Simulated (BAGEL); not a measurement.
# C3H7B (SMILES C=CBC) at PBE0/6-31G(d) (density fitting with qzvpp-jkfit, spherical functions)

What is the energy change on altering one bond length of C3H7B at PBE0/6-31G* (density fitting with qzvpp-jkfit, spherical functions)? 

The results are computed with BAGEL 1.2.2.

3 further runs of the same task are left out: 1 that didn't finish, 2 set aside as unsound or not needed.

## Step 1: Starting point

C3H7B has 11 atoms, charge 0, and is taken as a singlet. SMILES: `C=CBC`. The shape is that of a PBE0-D4/def2-TZVP optimisation. This is one conformer, not always the lowest.

Bond lengths: C1–C2 1.337 Å, C2–B3 1.544 Å, B3–C4 1.560 Å, C1–H5 1.087 Å, C1–H6 1.087 Å, C2–H7 1.091 Å, B3–H8 1.203 Å, C4–H9 1.098 Å, C4–H10 1.090 Å, C4–H11 1.098 Å. Some angles: C1–C2–B3 121.1°, C2–B3–C4 121.9°, C1–C2–H7 117.6°, B3–C2–H7 121.2°, C2–C1–H5 123.0°, C2–C1–H6 120.6°, C2–B3–H8 116.7°, C4–B3–H8 121.5°, B3–C4–H9 109.7°, B3–C4–H10 115.5°.

## Step 2: The energy at PBE0/6-31G(d) (density fitting with qzvpp-jkfit, spherical functions)

Contents of calc.json:

```json
{ "bagel" : [

{
  "title" : "molecule",
  "basis" : "6-31gs.json",
  "df_basis" : "qzvpp-jkfit",
  "angstrom" : true,
  "geometry" : [
    { "atom" : "C", "xyz" : [      -1.811200,       0.396800,       0.970100 ] },
    { "atom" : "C", "xyz" : [      -0.942800,      -0.124700,       0.097600 ] },
    { "atom" : "B", "xyz" : [       0.556800,       0.239600,       0.148600 ] },
    { "atom" : "C", "xyz" : [       1.587000,      -0.368900,      -0.853000 ] },
    { "atom" : "H", "xyz" : [      -2.871700,       0.158400,       0.964800 ] },
    { "atom" : "H", "xyz" : [      -1.475800,       1.092700,       1.734300 ] },
    { "atom" : "H", "xyz" : [      -1.331100,      -0.818800,      -0.648500 ] },
    { "atom" : "H", "xyz" : [       0.894500,       1.017600,       1.001800 ] },
    { "atom" : "H", "xyz" : [       1.279900,      -0.144300,      -1.882900 ] },
    { "atom" : "H", "xyz" : [       2.618100,      -0.040700,      -0.722200 ] },
    { "atom" : "H", "xyz" : [       1.561700,      -1.464800,      -0.790200 ] }
  ]
},

{
  "title" : "ks",
  "xc_func" : "pbe0"
},

{
  "title" : "print",
  "file" : "orbitals.molden",
  "orbitals" : true
}

]}
```

The basis set 6-31G* is read from a file made from the Basis Set Exchange's data (not shown).

Started as:

```sh
$ BAGEL_NUM_THREADS=1 BAGEL calc.json > calc.out
```

Log:

```text
* using 1 threads per process

  ===============================================================
  ===============================================================

  *** Geometry ***

  { "atom" : "C", "xyz" : [     -3.422672,      0.749843,      1.833223 ] },
  { "atom" : "C", "xyz" : [     -1.781634,     -0.235649,      0.184437 ] },
  { "atom" : "B", "xyz" : [      1.052200,      0.452778,      0.280813 ] },
  { "atom" : "C", "xyz" : [      2.998995,     -0.697120,     -1.611936 ] },
  { "atom" : "H", "xyz" : [     -5.426727,      0.299333,      1.823208 ] },
  { "atom" : "H", "xyz" : [     -2.788858,      2.064904,      3.277352 ] },
  { "atom" : "H", "xyz" : [     -2.515414,     -1.547308,     -1.225487 ] },
  { "atom" : "H", "xyz" : [      1.690360,      1.922985,      1.893128 ] },
  { "atom" : "H", "xyz" : [      2.418660,     -0.272687,     -3.558165 ] },
  { "atom" : "H", "xyz" : [      4.947492,     -0.076912,     -1.364760 ] },
  { "atom" : "H", "xyz" : [      2.951185,     -2.768071,     -1.493262 ] },

  Number of auxiliary basis functions:      426

  Since a DF basis is specified, we compute 2- and 3-index integrals:
    o Being stored without compression. Storage requirement is 0.017 GB

  Number of basis functions:       70
  Number of electrons      :       30

    * METHOD: MOLECULE                             0.17

  *** Kohn-Sham DFT ***

    * Removing 20486 points whose weight is below 1.00e-10
    * Grid points: 143480

  === Nuclear Repulsion ===
    98.7222506108

       - DIIS with orbital gradients will be used.

  === KS iteration (pbe0 / 6-31gs.json) ===
      0       -114.77555122          0.15261920           0.33
      1       -115.70564831          0.12041847           0.31
      2        -99.19842776          0.18565628           0.30
      3       -129.44044839          0.13990342           0.32
      4       -140.06133238          0.07470079           0.32
      5       -139.69017373          0.08293258           0.30
      6       -139.74084946          0.08200997           0.32
      7       -130.26347121          0.13171394           0.32
      8       -143.07125255          0.01552597           0.29
      9       -143.06968838          0.01592056           0.31
     10       -143.15537694          0.00253640           0.33
     11       -143.15753969          0.00120949           0.32
     12       -143.15806583          0.00040465           0.30
     13       -143.15812250          0.00004819           0.33
     14       -143.15812313          0.00001893           0.32
     15       -143.15812326          0.00000470           0.29
     16       -143.15812327          0.00000166           0.32
     17       -143.15812327          0.00000069           0.32
     18       -143.15812327          0.00000014           0.32
     19       -143.15812327          0.00000003           0.30
     20       -143.15812327          0.00000001           0.33
     21       -143.15812327          0.00000001           0.32
    * SCF iteration converged.

    * Permanent dipole moment:
           (    0.292408,     0.124947,     0.071230) a.u.

    * METHOD: KS                                   7.66

    * METHOD: PRINT                                0.01

  ===============================================================
```

Wall time 8.1 s (1 thread of Arm Neoverse V2, shared host); peak memory 0.45 GiB.

## Step 3: The distorted shape at the same level

Contents of input.json:

```json
{ "bagel" : [

{
  "title" : "molecule",
  "basis" : "6-31gs.json",
  "df_basis" : "qzvpp-jkfit",
  "angstrom" : "true",
  "geometry" : [
    { "atom" : "C", "xyz" : [   -1.765140,    0.363114,    1.124567 ] },
    { "atom" : "C", "xyz" : [   -0.896740,   -0.158386,    0.252067 ] },
    { "atom" : "B", "xyz" : [    0.602860,    0.205914,    0.303067 ] },
    { "atom" : "C", "xyz" : [    1.633060,   -0.402586,   -0.698533 ] },
    { "atom" : "H", "xyz" : [   -2.825640,    0.124714,    1.119267 ] },
    { "atom" : "H", "xyz" : [   -1.429740,    1.059014,    1.888767 ] },
    { "atom" : "H", "xyz" : [   -1.285040,   -0.852486,   -0.494033 ] },
    { "atom" : "H", "xyz" : [    0.940560,    0.983914,    1.156267 ] },
    { "atom" : "H", "xyz" : [    1.279900,   -0.144300,   -1.882900 ] },
    { "atom" : "H", "xyz" : [    2.664160,   -0.074386,   -0.567733 ] },
    { "atom" : "H", "xyz" : [    1.607760,   -1.498486,   -0.635733 ] }
  ]
},
{ "title" : "ks", "xc_func" : "pbe0" },
{ "title" : "print", "file" : "orbitals.molden", "orbitals" : "true" }

]}
```

The basis set 6-31G* is read from a file made from the Basis Set Exchange's data (not shown).

Started as:

```sh
$ BAGEL_NUM_THREADS=1 BAGEL input.json > input.out
```

Log:

```text
* using 1 threads per process

  ===============================================================
  ===============================================================

  *** Geometry ***

  { "atom" : "C", "xyz" : [     -3.335631,      0.686186,      2.125124 ] },
  { "atom" : "C", "xyz" : [     -1.694593,     -0.299306,      0.476338 ] },
  { "atom" : "B", "xyz" : [      1.139240,      0.389121,      0.572714 ] },
  { "atom" : "C", "xyz" : [      3.086036,     -0.760777,     -1.320036 ] },
  { "atom" : "H", "xyz" : [     -5.339686,      0.235675,      2.115108 ] },
  { "atom" : "H", "xyz" : [     -2.701817,      2.001246,      3.569252 ] },
  { "atom" : "H", "xyz" : [     -2.428374,     -1.610965,     -0.933587 ] },
  { "atom" : "H", "xyz" : [      1.777401,      1.859328,      2.185028 ] },
  { "atom" : "H", "xyz" : [      2.418660,     -0.272687,     -3.558165 ] },
  { "atom" : "H", "xyz" : [      5.034533,     -0.140569,     -1.072860 ] },
  { "atom" : "H", "xyz" : [      3.038226,     -2.831728,     -1.201361 ] },

  Number of auxiliary basis functions:      426

  Since a DF basis is specified, we compute 2- and 3-index integrals:
    o Being stored without compression. Storage requirement is 0.017 GB

  Number of basis functions:       70
  Number of electrons      :       30

    * METHOD: MOLECULE                             0.17

  *** Kohn-Sham DFT ***

    * Removing 20259 points whose weight is below 1.00e-10
    * Grid points: 143707

  === Nuclear Repulsion ===
    98.1883311701

       - DIIS with orbital gradients will be used.

  === KS iteration (pbe0 / 6-31gs.json) ===
      0       -114.79492232          0.15272702           0.31
      1       -115.79377970          0.11951370           0.32
      2        -99.51688311          0.18571552           0.32
      3       -129.33296098          0.13697796           0.29
      4       -139.99650013          0.07490675           0.30
      5       -139.57052490          0.08448193           0.32
      6       -139.59748706          0.08402218           0.29
      7       -129.68852572          0.13448603           0.28
      8       -143.04039419          0.01709105           0.32
      9       -143.02770334          0.01837818           0.32
     10       -143.14360823          0.00257514           0.31
     11       -143.14586535          0.00121653           0.31
     12       -143.14639944          0.00039830           0.33
     13       -143.14645759          0.00004423           0.33
     14       -143.14645817          0.00000928           0.31
     15       -143.14645819          0.00000327           0.33
     16       -143.14645819          0.00000093           0.33
     17       -143.14645819          0.00000048           0.30
     18       -143.14645819          0.00000018           0.32
     19       -143.14645819          0.00000004           0.32
     20       -143.14645819          0.00000001           0.32
     21       -143.14645819          0.00000001           0.29
    * SCF iteration converged.

    * Permanent dipole moment:
           (    0.274147,     0.135624,     0.038150) a.u.

    * METHOD: KS                                   7.57

    * METHOD: PRINT                                0.01

  ===============================================================
```

It took 8.1 s on 1 thread of Arm Neoverse V2, shared host; peak memory 0.45 GiB.

## Step 4: Results

Level: PBE0/6-31G* (density fitting with qzvpp-jkfit, spherical functions).

```
                                                         quantity          value
                                        first shape: total energy  -143.15812 Eh
                                       first shape: dipole moment         0.83 D
                                         first shape: HOMO energy       -7.97 eV
                                         first shape: LUMO energy       -1.27 eV
                                       first shape: HOMO–LUMO gap        6.70 eV
                                    distorted shape: total energy  -143.14646 Eh
                                   distorted shape: dipole moment         0.78 D
                                     distorted shape: HOMO energy       -7.95 eV
                                     distorted shape: LUMO energy       -1.30 eV
                                   distorted shape: HOMO–LUMO gap        6.65 eV
energy change with the C4–H9 bond stretched from 1.098 to 1.263 Å       0.317 eV
```

In words: With the C4–H9 bond stretched from 1.098 to 1.263 Å the energy rises by 0.32 eV (30.6 kJ/mol). The first shape isn't relaxed at this level, so the change isn't measured from a minimum.
